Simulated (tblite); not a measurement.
# C7H13O: the cost of one run

Programs: tblite 0.8.0 and PySCF 2.14.0, with routines of our own; each step states its level. All values are computed. Atoms count from 0.

## Step 1: The starting structure

21 atoms, charge 1, multiplicity 1; geometry from: start built from the parent or by distance geometry.

## Step 2: Relaxing the molecule with GFN2-xTB

What the job is given:

```
{"job": {"kind": "relax", "xc": "GFN2-xTB", "basis": "xTB"}, "charge": 1, "multiplicity": 1}
C      1.200700     0.080500     1.654100
C      0.817500    -0.065000     0.352400
O      1.613200     0.238000    -0.717500
C      2.880700     0.820100    -0.518200
C     -0.459300    -0.634700     0.011100
C     -0.554200    -1.517400    -1.215100
C     -1.735600    -0.194700     0.651000
C     -2.455900     0.869800    -0.143600
H      2.148300     0.493100     1.956800
H      0.520300    -0.216200     2.476100
H      3.334000     0.991300    -1.479900
H      2.800800     1.754900     0.030600
H      3.515600     0.107800     0.061700
H     -1.355600    -2.235600    -1.110000
H     -0.729800    -0.902800    -2.106200
H      0.369800    -2.091400    -1.328000
H     -2.387000    -1.066700     0.792000
H     -1.561500     0.180400     1.665000
H     -3.390400     1.163300     0.372000
H     -1.840200     1.758700    -0.269200
H     -2.749200     0.500600    -1.136000
```

Launch:

```
> OMP_NUM_THREADS=1 python redox_run.py task.json out
```

One launch serves the whole session: the jobs run in the order shown.

Q: Estimate the wall time of this first job on 1 thread of Arm Neoverse V1, shared host.

About 2.8 s.
